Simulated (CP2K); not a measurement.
# AM1 run of CH5BOSi (SMILES CB1O[SiH2]1)

What is the vertical singlet–triplet gap of CH5BOSi at AM1? 

The calculation is run with CP2K 2026.2.

1 further run of the same task is left out (set aside as unsound or not needed).

### 1 The molecule

CH5BOSi: 9 atoms, total charge 0, spin state singlet. As SMILES, `CB1O[SiH2]1`. Geometry: relaxed at GFN2-xTB.

Bond lengths: C1–B2 1.567 Å, B2–O3 1.323 Å, B2–Si4 1.888 Å, O3–Si4 1.798 Å, C1–H5 1.088 Å, C1–H6 1.089 Å, C1–H7 1.087 Å, Si4–H8 1.459 Å, Si4–H9 1.459 Å. Some angles: C1–B2–O3 135.6°, C1–B2–Si4 159.0°, O3–B2–Si4 65.4°, B2–O3–Si4 72.6°, B2–Si4–O3 42.0°, B2–C1–H5 111.5°, B2–C1–H6 109.6°, B2–C1–H7 113.1°, B2–Si4–H8 121.5°, B2–Si4–H9 121.6°.

### 2 Energy and gradient at AM1

The input, calc.inp:

```
&FORCE_EVAL
  METHOD QUICKSTEP
  &DFT
    CHARGE 0
    MULTIPLICITY 1
    &QS
      METHOD AM1
      EPS_DEFAULT 1.0E-10
      &SE
        &COULOMB
          CUTOFF [angstrom] 50
          RC_RANGE [angstrom] 0
        &END
        &EXCHANGE
          CUTOFF [angstrom] 50
          RC_RANGE [angstrom] 0
        &END
      &END
    &END
    &POISSON
      PERIODIC NONE
      POISSON_SOLVER ANALYTIC
    &END
    &SCF
      SCF_GUESS ATOMIC
      EPS_SCF 1.0E-06
      MAX_SCF 80
      ADDED_MOS 8
      &DIAGONALIZATION
        ALGORITHM STANDARD
      &END
      &MIXING
        METHOD DIRECT_P_MIXING
        ALPHA 0.4
      &END
    &END
    &PRINT
      &MOMENTS
        PERIODIC F
        REFERENCE COM
        MAX_MOMENT 1
      &END
      &MO ON
        ENERGIES T
        OCCUPATION_NUMBERS T
        NDIGITS 6
        &EACH
          QS_SCF 0
        &END
        ADD_LAST NUMERIC
      &END
      &HIRSHFELD OFF
      &END
    &END
  &END
  &SUBSYS
    &CELL
      ABC [angstrom] 18.8 20.4 20.8
      PERIODIC NONE
    &END
    &COORD
      C     -0.552450     0.897900    -1.230400
      B      0.082140     0.042080    -0.080790
      O      1.309650    -0.199920     0.350240
      Si     0.177730    -1.089170     1.427280
      H      0.131020     1.006140    -2.070480
      H     -0.769360     1.899900    -0.862830
      H     -1.486880     0.484920    -1.602890
      H      0.623440    -2.474280     1.315010
      H      0.484700    -0.567560     2.754870
    &END
    &TOPOLOGY
      &CENTER_COORDINATES
      &END
    &END
  &END
  &PRINT
    &FORCES ON
    &END
  &END
&END

&GLOBAL
  PROJECT calc
  RUN_TYPE ENERGY_FORCE
  PRINT_LEVEL MEDIUM
&END
```

Launch:

```console
$ OMP_NUM_THREADS=1 cp2k.psmp calc.inp > calc.out
```

Output:

```text
CP2K| version string:                                       CP2K version 2026.2
[...]
 GLOBAL| Method name                                                        CP2K
[...]
 GLOBAL| Run type                                                   ENERGY_FORCE
[...]
                             - Atoms:                                          9
[...]
                             - Spherical basis functions:                     21
[...]
 Number of electrons:                                                         22
[...]
     1 P_Mix/Diag. 0.40E+00    0.0     0.79903199       -19.0344940996 -1.90E+01
[...]
    19 DIIS/Diag.  0.85E-07    0.0     0.00000044       -24.6258850801 -6.32E-13
  *** SCF run converged in    19 steps ***
  Core-core repulsion energy [eV]:                           1183.33796700248786
  Core Hamiltonian energy [eV]:                             -1049.89074643080858
  Two-electron integral energy [eV]:                        -1607.10326458915642
  Electronic energy [eV]:                                   -1853.44237872538656
  Total energy [eV]:                                         -670.10441172289882
  Atomic reference energy [eV]:                               668.49119493163244
  Heat of formation [kcal/mol]:                               -37.20166592570063
[...]
 SE_DIPOLE| Moment [Debye]          1.82887494      -0.47772706       0.66399824
 SE_DIPOLE| Derivative [a.u.]       0.00000000       0.00000000       0.00000000
 ENERGY| Total FORCE_EVAL ( QS ) energy [hartree]            -24.625885080131635
 FORCES| Atomic forces [hartree/bohr]
 FORCES|   Atom     x               y               z               |f|
 FORCES|      1  1.55516423E-02 -1.69698666E-02  2.47072430E-02   3.37679998E-02
 FORCES|      2  7.27326072E-04  9.47536158E-03 -1.16435182E-02   1.50294044E-02
 FORCES|      3  7.86341300E-03  3.44062522E-02 -4.47060939E-02   5.69583908E-02
 FORCES|      4 -8.84515639E-03 -1.81056036E-02  2.27523176E-02   3.03927233E-02
 FORCES|      5  1.70225028E-02 -4.55348349E-03 -9.36627354E-03   1.99556231E-02
 FORCES|      6 -4.53613879E-04  1.38194188E-02  1.48630739E-02   2.03000756E-02
 FORCES|      7 -1.30049125E-02 -1.47725145E-02  6.93065220E-04   1.96935337E-02
 FORCES|      8 -9.49010469E-03 -2.28907160E-03  9.21762485E-04   9.80569130E-03
 FORCES|      9 -9.37109677E-03 -1.01049282E-03  1.77842340E-03   9.59173291E-03
 FORCES| Sum    -5.68989300E-16 -3.33066907E-16  6.59194921E-17
 FORCES| Total atomic force                                       6.62591705E-16
[...]
```

Run time: 0.22 s. Hardware: 1 thread of Arm Neoverse V2, shared host.

### 3 The triplet, same level

The input, qs.inp:

```
&GLOBAL
  PROJECT qs
  RUN_TYPE ENERGY_FORCE
  PRINT_LEVEL MEDIUM
&END GLOBAL
&FORCE_EVAL
  METHOD Quickstep
  &DFT
    MULTIPLICITY 3
    SPIN_POLARIZED T
    &QS
      METHOD AM1
      EPS_DEFAULT 1.0E-10
      &SE
        &COULOMB
          CUTOFF [angstrom] 50
          RC_RANGE [angstrom] 0
        &END COULOMB
        &EXCHANGE
          CUTOFF [angstrom] 50
          RC_RANGE [angstrom] 0
        &END EXCHANGE
      &END SE
    &END QS
    # cluster boundary conditions
    &POISSON
      PERIODIC NONE
      POISSON_SOLVER ANALYTIC
    &END POISSON
    &SCF
      SCF_GUESS ATOMIC
      EPS_SCF 1.0E-06
      MAX_SCF 40
      &OT
        MINIMIZER DIIS
        PRECONDITIONER FULL_ALL
      &END OT
      &OUTER_SCF
        EPS_SCF 1.0E-06
        MAX_SCF 8
      &END OUTER_SCF
    &END SCF
    &PRINT
      &MOMENTS
        PERIODIC F
        REFERENCE COM
        MAX_MOMENT 1
      &END MOMENTS
      &MO_CUBES
        NLUMO 3
        NHOMO -1
        WRITE_CUBE F
      &END MO_CUBES
      &HIRSHFELD OFF
      &END HIRSHFELD
    &END PRINT
  &END DFT
  # atoms, cell and kinds
  &SUBSYS
    &CELL
      ABC 18.8 20.4 20.8
      PERIODIC NONE
    &END CELL
    &COORD
      C     -0.552450     0.897900    -1.230400
      B      0.082140     0.042080    -0.080790
      O      1.309650    -0.199920     0.350240
      Si     0.177730    -1.089170     1.427280
      H      0.131020     1.006140    -2.070480
      H     -0.769360     1.899900    -0.862830
      H     -1.486880     0.484920    -1.602890
      H      0.623440    -2.474280     1.315010
      H      0.484700    -0.567560     2.754870
    &END COORD
    &TOPOLOGY
      &CENTER_COORDINATES
      &END CENTER_COORDINATES
    &END TOPOLOGY
  &END SUBSYS
  # extra output
  &PRINT
    &FORCES ON
    &END FORCES
  &END PRINT
&END FORCE_EVAL
```

Launch:

```console
$ OMP_NUM_THREADS=1 cp2k.psmp -i qs.inp -o qs.out
```

Output:

```text
CP2K| version string:                                       CP2K version 2026.2
[...]
 GLOBAL| Method name                                                        CP2K
[...]
 GLOBAL| Run type                                                   ENERGY_FORCE
[...]
                             - Atoms:                                          9
[...]
                             - Spherical basis functions:                     21
[...]
 Number of electrons:                                                         12
[...]
     1 OT DIIS     0.15E+00    0.0     0.17656724       -20.9775635223 -2.10E+01
[...]
    15 OT DIIS     0.15E+00    0.0     0.00000046       -24.5798087019 -7.03E-10
  *** SCF run converged in    15 steps ***
  Core-core repulsion energy [eV]:                           1183.33796700248786
  Core Hamiltonian energy [eV]:                             -1046.31128385825264
  Two-electron integral energy [eV]:                        -1611.75458570601768
  Electronic energy [eV]:                                   -1852.18857671126148
  Total energy [eV]:                                         -668.85060970877362
  Atomic reference energy [eV]:                               668.49119493163244
  Heat of formation [kcal/mol]:                                -8.28830231643546
[...]
 SE_DIPOLE| Moment [Debye]          1.47546967       0.09307721      -0.09703425
 SE_DIPOLE| Derivative [a.u.]       0.00000000       0.00000000       0.00000000
 *** WARNING in qs_scf_post_se.F:140 :: Printing of MO cube files not ***
 *** implemented for Semi-Empirical method.                           ***
 ENERGY| Total FORCE_EVAL ( QS ) energy [hartree]            -24.579808701946867
 FORCES| Atomic forces [hartree/bohr]
 FORCES|   Atom     x               y               z               |f|
 FORCES|      1  1.16367428E-02 -1.30892588E-02  2.07369993E-02   2.71434269E-02
 FORCES|      2  2.10710590E-02  5.08010776E-02 -6.51983298E-02   8.52969004E-02
 FORCES|      3 -3.62223663E-02  1.42387927E-02 -2.20010930E-02   4.47085129E-02
 FORCES|      4  8.48227231E-03 -4.41473137E-02  5.87355920E-02   7.39648837E-02
 FORCES|      5  1.66609015E-02 -4.65002518E-03 -9.77962222E-03   1.98708174E-02
 FORCES|      6 -9.35617218E-04  1.38409142E-02  1.40768860E-02   1.97637295E-02
 FORCES|      7 -1.29420567E-02 -1.39137084E-02 -6.81383672E-05   1.90024408E-02
 FORCES|      8 -3.94507361E-03 -1.25199402E-03  2.04942036E-03   4.61857322E-03
 FORCES|      9 -3.80586188E-03 -1.82848439E-03  1.44828567E-03   4.46379560E-03
 FORCES| Sum     7.38124839E-16 -1.11022302E-16 -5.01335085E-16
 FORCES| Total atomic force                                       8.99161330E-16
[...]
```

Wall time 0.89 s (1 thread of Arm Neoverse V2, shared host).

### 4 Results

Level: AM1.

| quantity | value |
| --- | --- |
| singlet: total energy | -24.62589 Eh |
| singlet: dipole moment | 2.00 D |
| singlet: HOMO energy | -9.11 eV |
| singlet: LUMO energy | -0.38 eV |
| singlet: HOMO–LUMO gap | 8.73 eV |
| singlet: heat of formation at this unrelaxed shape | -37.2 kcal/mol |
| singlet: largest force on an atom | 2.929 eV/Å |
| triplet: total energy | -24.57981 Eh |
| triplet: dipole moment | 1.48 D |
| triplet: heat of formation at this unrelaxed shape | -8.3 kcal/mol |
| triplet: largest force on an atom | 4.386 eV/Å |
| vertical energy of the triplet above the singlet | 1.254 eV |

What this shows: At this shape the triplet lies 1.25 eV (121 kJ/mol) above the singlet. The largest force (singlet) is 2.93 eV/Å: the shape isn't a stationary point for this species at this level.
